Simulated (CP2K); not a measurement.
# BSiH4O2F (SMILES O[SiH2]B(O)F): revPBE-D3(BJ)/TZV2P-MOLOPT-PBE-GTH (core potential), part 2 of 2

CP2K 2026.2. Earlier steps stand in the parts before.

### Step 3. The distorted shape, same level

Input file job.inp:

```
&global
   project_name job
   run_type ENERGY
   print_level MEDIUM
&end

&force_eval
   method QS
   &dft
      basis_set_file_name BASIS_MOLOPT_UZH
      potential_file_name POTENTIAL_UZH
      &qs
         method GPW
         eps_default 1.0E-10
      &end
      &mgrid
         cutoff 400
         rel_cutoff 50
         ngrids 4
      &end
      &poisson
         periodic NONE
         poisson_solver MULTIPOLE
      &end
      &scf
         scf_guess ATOMIC
         eps_scf 1.0E-06
         max_scf 50
         &ot
            minimizer DIIS
            preconditioner FULL_ALL
         &end
         &outer_scf
            eps_scf 1.0E-06
            max_scf 5
         &end
      &end
      &xc
         &xc_functional
            &pbe
               parametrization REVPBE
            &end
         &end
         &vdw_potential
            potential_type PAIR_POTENTIAL
            &pair_potential
               type DFTD3(BJ)
               parameter_file_name dftd3.dat
               reference_functional revPBE
               r_cutoff 15
            &end
         &end
      &end
      &print
         &moments
            periodic F
            reference COM
            max_moment 1
         &end
         &mo_cubes
            nlumo 1
            nhomo -1
            write_cube F
         &end
         &hirshfeld OFF
         &end
      &end
   &end
   &subsys
      &cell
         abc 11.6 10.3 12
         periodic NONE
      &end
      &coord
         UNIT bohr
         O      3.6321651     0.6296492     4.3247460
         Si     3.0370903    -1.4299633     2.0517834
         B     -1.3256429     0.3666069    -1.2678173
         O     -1.8292549    -0.7211195    -3.5130009
         F     -2.8128573     2.2618132    -0.4731874
         H      2.2120359     1.4762465     5.0615502
         H      5.4100194    -1.6945250     0.5810095
         H      2.3864576    -3.9655978     3.1026601
         H     -3.2716828    -0.0049133    -4.3673460
      &end
      &topology
         &center_coordinates
         &end
      &end
      &kind O
         basis_set TZV2P-MOLOPT-PBE-GTH-q6
         potential GTH-PBE-q6
      &end
      &kind Si
         basis_set TZV2P-MOLOPT-PBE-GTH-q4
         potential GTH-PBE-q4
      &end
      &kind B
         basis_set TZV2P-MOLOPT-PBE-GTH-q3
         potential GTH-PBE-q3
      &end
      &kind F
         basis_set TZV2P-MOLOPT-PBE-GTH-q7
         potential GTH-PBE-q7
      &end
      &kind H
         basis_set TZV2P-MOLOPT-PBE-GTH-q1
         potential GTH-PBE-q1
      &end
   &end
&end
```

On the command line:

```console
$ OMP_NUM_THREADS=1 cp2k.psmp job.inp > job.out
```

The log of the run:

```text
CP2K| version string:                                       CP2K version 2026.2
 CP2K| Input file name                                                   job.inp

 GLOBAL| Basis set file name                                    BASIS_MOLOPT_UZH
 GLOBAL| Potential file name                                       POTENTIAL_UZH
 GLOBAL| Coordinate file name                                      __STD_INPUT__
 GLOBAL| Method name                                                        CP2K
 GLOBAL| Project name                                                        job
 GLOBAL| Run type                                                         ENERGY
 GLOBAL| FFT library                                                       FFTW3
 GLOBAL| Diagonalization library                                       ScaLAPACK
 GLOBAL| Global print level                                               MEDIUM
 GLOBAL| Total number of message passing processes                             1
 GLOBAL| Number of threads for this process                                    1
 GLOBAL| CPU model name                                            AMD EPYC 7B13

 CELL| Volume [angstrom^3]:                                          1433.760000
 CELL| Vector a [angstrom]:      11.600     0.000     0.000   |a| =    11.600000
 CELL| Vector b [angstrom]:       0.000    10.300     0.000   |b| =    10.300000
 CELL| Vector c [angstrom]:       0.000     0.000    12.000   |c| =    12.000000
 CELL| Angle (b,c), alpha [degree]:                                    90.000000
 CELL| Angle (a,c), beta  [degree]:                                    90.000000
 CELL| Angle (a,b), gamma [degree]:                                    90.000000
 CELL| Numerically orthorhombic:                                             YES
 CELL| Periodicity                                                          NONE

 GENERATE|  Preliminary Number of Bonds generated:                             0
 GENERATE|  Achieved consistency in connectivity generation.

 PW_GRID| Information for grid number                                          1
 PW_GRID| Cutoff [a.u.]                                                     22.1
 PW_GRID| spherical cutoff:                                                   NO
 PW_GRID|   Bounds   1              0      49                Points:          50
 PW_GRID|   Bounds   2              0      49                Points:          50
 PW_GRID|   Bounds   3              0      49                Points:          50
 PW_GRID| Volume element (a.u.^3)  0.7740E-01     Volume (a.u.^3)      9675.4922
 PW_GRID| Grid span                                                    HALFSPACE

 DFT| Spin restricted Kohn-Sham (RKS) calculation                            RKS
 DFT| Multiplicity                                                             1
 DFT| Number of spin states                                                    1
 DFT| Charge                                                                   0
 DFT| Self-interaction correction (SIC)                                       NO
 DFT| Cutoffs: density                                              1.000000E-10
 DFT|          gradient                                             1.000000E-10
 DFT|          tau                                                  1.000000E-10
 DFT|          cutoff_smoothing_range                               0.000000E+00
 DFT| XC density smoothing                                                  NONE
 DFT| XC derivatives                                                          PW

 FUNCTIONAL| PBE:

 vdW POTENTIAL|                                                   Pair Potential
 vdW POTENTIAL|          DFT-D3 (Version 3.1)
 vdW POTENTIAL|          Potential Form: S. Grimme et al, JCP 132: 154104 (2010)
 vdW POTENTIAL|          BJ Damping: S. Grimme et al, JCC 32: 1456 (2011)
 vdW POTENTIAL|          Cutoff Radius [Bohr]:                             28.35
 vdW POTENTIAL|          s6 Scaling Factor:                               1.0000
 vdW POTENTIAL|          a1 Damping Factor:                               0.5238
 vdW POTENTIAL|          s8 Scaling Factor:                               2.3550
 vdW POTENTIAL|          a2 Damping Factor:                               3.5016
 vdW POTENTIAL|          Cutoff for CN calculation:                   0.1000E-05

 QS| Method:                                                                 GPW
 QS| Density plane wave grid type                        NON-SPHERICAL FULLSPACE
 QS| Number of grid levels:                                                    4
 QS| Density cutoff [a.u.]:                                                200.0
 QS| Multi grid cutoff [a.u.]: 1) grid level                               200.0
 QS|                           2) grid level                                66.7
 QS|                           3) grid level                                22.2
 QS|                           4) grid level                                 7.4
 QS| Grid level progression factor:                                          3.0
 QS| Relative density cutoff [a.u.]:                                        25.0
 QS| Interaction thresholds: eps_pgf_orb:                                1.0E-05
 QS|                         eps_filter_matrix:                          0.0E+00
 QS|                         eps_core_charge:                            1.0E-12
 QS|                         eps_rho_gspace:                             1.0E-10
 QS|                         eps_rho_rspace:                             1.0E-10
 QS|                         eps_gvg_rspace:                             1.0E-05
 QS|                         eps_ppl:                                    1.0E-02
[... 190 lines left out ...]
  Step     Update method      Time    Convergence         Total energy    Change
[... 1 line left out ...]
  Decoupling Energy:                                               0.0079334608
[... 1 line left out ...]
  Decoupling Energy:                                               0.0008945852
[... 1 line left out ...]
  Decoupling Energy:                                               0.0007824794
[... 1 line left out ...]
  Decoupling Energy:                                               0.0006633331
[... 1 line left out ...]
  Decoupling Energy:                                               0.0001270225
[... 1 line left out ...]
  Decoupling Energy:                                               0.0000520645
[... 1 line left out ...]
  Decoupling Energy:                                               0.0002045815
[... 1 line left out ...]
  Decoupling Energy:                                               0.0007097664
[... 1 line left out ...]
  Decoupling Energy:                                               0.0009450568
[... 1 line left out ...]
  Decoupling Energy:                                               0.0006077775
[... 1 line left out ...]
  Decoupling Energy:                                               0.0007228594
[... 1 line left out ...]
  Decoupling Energy:                                               0.0004288625
[... 1 line left out ...]
  Decoupling Energy:                                               0.0003879626
[... 1 line left out ...]
  Decoupling Energy:                                               0.0001861902
[... 1 line left out ...]
  Decoupling Energy:                                               0.0001006647
[... 1 line left out ...]
  Decoupling Energy:                                               0.0000761755
[... 1 line left out ...]
  Decoupling Energy:                                               0.0000833968
[... 1 line left out ...]
  Decoupling Energy:                                               0.0000440467
[... 1 line left out ...]
  Decoupling Energy:                                               0.0000464824
[... 1 line left out ...]
  Decoupling Energy:                                               0.0000394022
[... 1 line left out ...]
  Decoupling Energy:                                               0.0000370854
[... 1 line left out ...]
  Decoupling Energy:                                               0.0000348173
[... 1 line left out ...]
  Decoupling Energy:                                               0.0000351554
[... 1 line left out ...]
  Decoupling Energy:                                               0.0000345504
[... 1 line left out ...]
  Decoupling Energy:                                               0.0000348941
[... 1 line left out ...]
  Decoupling Energy:                                               0.0000345166
[... 1 line left out ...]
  Decoupling Energy:                                               0.0000348072
[... 1 line left out ...]
  Decoupling Energy:                                               0.0000347823
[... 1 line left out ...]
  Decoupling Energy:                                               0.0000350138
[... 1 line left out ...]
  Decoupling Energy:                                               0.0000350059
[... 1 line left out ...]
  Decoupling Energy:                                               0.0000351113
[... 1 line left out ...]
  Decoupling Energy:                                               0.0000351092
[... 1 line left out ...]
  Decoupling Energy:                                               0.0000352417
[... 1 line left out ...]
  Decoupling Energy:                                               0.0000352054
[... 1 line left out ...]
  Decoupling Energy:                                               0.0000352417
[... 1 line left out ...]
  Decoupling Energy:                                               0.0000352711
    36 OT DIIS     0.15E+00    2.3     0.00001097       -65.5544843349 -4.54E-08
  Decoupling Energy:                                               0.0000353133
    37 OT DIIS     0.15E+00    2.3     0.00001042       -65.5544843536 -1.87E-08
  Decoupling Energy:                                               0.0000353094
    38 OT DIIS     0.15E+00    2.3     0.00000708       -65.5544843755 -2.19E-08
  Decoupling Energy:                                               0.0000353183
    39 OT DIIS     0.15E+00    2.3     0.00000570       -65.5544843884 -1.29E-08
  Decoupling Energy:                                               0.0000353197
    40 OT DIIS     0.15E+00    2.3     0.00000510       -65.5544843965 -8.11E-09
  Decoupling Energy:                                               0.0000353431
    41 OT DIIS     0.15E+00    2.1     0.00000391       -65.5544844022 -5.70E-09
  Decoupling Energy:                                               0.0000353298
    42 OT DIIS     0.15E+00    2.3     0.00000344       -65.5544844043 -2.10E-09
  Decoupling Energy:                                               0.0000353325
    43 OT DIIS     0.15E+00    2.3     0.00000236       -65.5544844062 -1.93E-09
  Decoupling Energy:                                               0.0000353340
    44 OT DIIS     0.15E+00    2.2     0.00000166       -65.5544844072 -9.99E-10
  Decoupling Energy:                                               0.0000353370
    45 OT DIIS     0.15E+00    2.2     0.00000165       -65.5544844077 -4.81E-10
  Decoupling Energy:                                               0.0000353328
    46 OT DIIS     0.15E+00    2.2     0.00000120       -65.5544844080 -2.72E-10
  Decoupling Energy:                                               0.0000353319
    47 OT DIIS     0.15E+00    2.3     0.00000090       -65.5544844082 -2.00E-10

  *** SCF run converged in    47 steps ***

  Electronic density on regular grids:        -30.0000001307       -0.0000001307
  Core density on regular grids:               29.9999999980       -0.0000000020
  Total charge density on r-space grids:       -0.0000001327
  Total charge density g-space grids:          -0.0000001327

  Overlap energy of the core charge distribution:               0.00000180022386
  Self energy of the core charge distribution:               -169.37462685931555
  Core Hamiltonian energy:                                     48.07486411146321
  Hartree energy:                                              71.16703072072873
  Exchange-correlation energy:                                -15.40890690184949
  Dispersion energy:                                           -0.01284727943784

  Total energy:                                               -65.55448440818709

  outer SCF iter =    1 RMS gradient =   0.90E-06 energy =        -65.5544844082
  outer SCF loop converged in   1 iterations or   47 steps

 !-----------------------------------------------------------------------------!
                     Mulliken Population Analysis

 #  Atom  Element  Kind  Atomic population                           Net charge
       1     O        1          6.345789                             -0.345789
       2     Si       2          3.454457                              0.545543
       3     B        3          2.675978                              0.324022
[... 5 lines of this table left out ...]
       9     H        5          0.944042                              0.055958
 # Total charge                             30.000000                  0.000000

 !-----------------------------------------------------------------------------!

 ELECTRIC/MAGNETIC MOMENTS
  Reference Point [Bohr]             10.45725250     10.59555993     11.54839066
  Charges
    Electronic=    -30.00000000    Core=    30.00000000    Total=     0.00000000
  Dipoles are based on the traditional operator.
  Dipole moment [Debye]
    X= -0.1557627E+01 Y=  0.3042847E+00 Z= -0.3117916E+00  Total=      1.6174068

  Eigenvalues of the occupied subspace spin            1
 ---------------------------------------------
      -1.11995098     -0.96607634     -0.93152231     -0.53116727
      -0.51711631     -0.48606529     -0.41615827     -0.40954576
      -0.40817343     -0.34191409     -0.33425270     -0.32973410
      -0.32598205     -0.27636476     -0.20499244
 Fermi Energy [eV] :   -5.578128

  Using OT eigensolver for additional unoccupied orbitals spin            1
  Lowest Eigenvalues of the unoccupied subspace spin            1
 -----------------------------------------------------
 WARNING : did not converge in ot_eigensolver
 number of iterations          299  exceeded maximum
 current gradient / target gradient   3.0131372742397370E-004  /    1.0000000000000001E-005
      -0.08106621

 HOMO - LUMO gap [eV] :    3.372204

 ENERGY| Total FORCE_EVAL ( QS ) energy [hartree]            -65.554484408187093

 MEMORY| Estimated peak process memory [MiB]                                1106

 -------------------------------------------------------------------------------
 ----                             MULTIGRID INFO                            ----
 -------------------------------------------------------------------------------
 count for grid        1:          78196          cutoff [a.u.]          200.00
 count for grid        2:          44435          cutoff [a.u.]           66.67
 count for grid        3:          32373          cutoff [a.u.]           22.22
 count for grid        4:           8260          cutoff [a.u.]            7.41
 total gridlevel count  :         163264

 -------------------------------------------------------------------------------
 -                                                                             -
 -                                T I M I N G                                  -
 -                                                                             -
 -------------------------------------------------------------------------------
 SUBROUTINE                       CALLS  ASD         SELF TIME        TOTAL TIME
                                MAXIMUM       AVERAGE  MAXIMUM  AVERAGE  MAXIMUM
 CP2K                                 1  1.0    0.184    0.184  112.522  112.522
 qs_energies                          1  2.0    0.000    0.000  111.617  111.617
 scf_env_do_scf                       1  3.0    0.000    0.000  109.222  109.222
 scf_env_do_scf_inner_loop           47  4.0    0.004    0.004  106.942  106.942
 qs_ks_update_qs_env                 48  5.0    0.001    0.001   92.015   92.015
 rebuild_ks_matrix                   47  6.0    0.000    0.000   92.008   92.008
 qs_ks_build_kohn_sham_matrix        47  7.0    0.008    0.008   92.008   92.008
 qs_vxc_create                       47  8.0    0.001    0.001   71.650   71.650
 xc_vxc_pw_create                    47  9.0    0.785    0.785   71.649   71.649
 fft_wrap_pw1pw2                    805 10.3    0.015    0.015   66.811   66.811
 fft_wrap_pw1pw2_200                520 11.8    9.449    9.449   65.234   65.234
 xc_rho_set_and_dset_create          47 10.0    0.617    0.617   42.432   42.432
 xc_pw_derive                       282 11.0    0.004    0.004   39.094   39.094
 xc_pw_divergence                    47 10.0    0.002    0.002   28.112   28.112
 xc_functional_eval                  47 11.0    0.001    0.001   24.453   24.453
 -------------------------------------------------------------------------------

 -------------------------------------------------------------------------------
```

Run time: 1.9 min. Hardware: 1 thread of AMD EPYC 7B13 (Zen 3), shared host; peak memory 1.1 GiB.

### Step 4. Outcome

What follows sums up all 2 parts.

At revPBE-D3(BJ)/TZV2P-MOLOPT-PBE-GTH (core potential):

| quantity | value |
| --- | --- |
| first shape: total energy | -65.63125 Eh |
| first shape: dipole moment | 2.19 D |
| first shape: HOMO energy | -6.78 eV |
| first shape: LUMO energy | -1.41 eV |
| first shape: HOMO–LUMO gap | 5.37 eV |
| first shape: dispersion energy | -36.06 kJ/mol |
| distorted shape: total energy | -65.55448 Eh |
| distorted shape: dipole moment | 1.62 D |
| distorted shape: HOMO energy | -5.58 eV |
| distorted shape: LUMO energy | -2.21 eV |
| distorted shape: HOMO–LUMO gap | 3.37 eV |
| distorted shape: dispersion energy | -33.73 kJ/mol |
| energy change with the Si2–B3 bond stretched from 2.035 to 3.053 Å | 2.089 eV |

**Reading.** With the Si2–B3 bond stretched from 2.035 to 3.053 Å the energy rises by 2.09 eV (48 kcal/mol). The first shape isn't relaxed at this level, so the change isn't measured from a minimum.
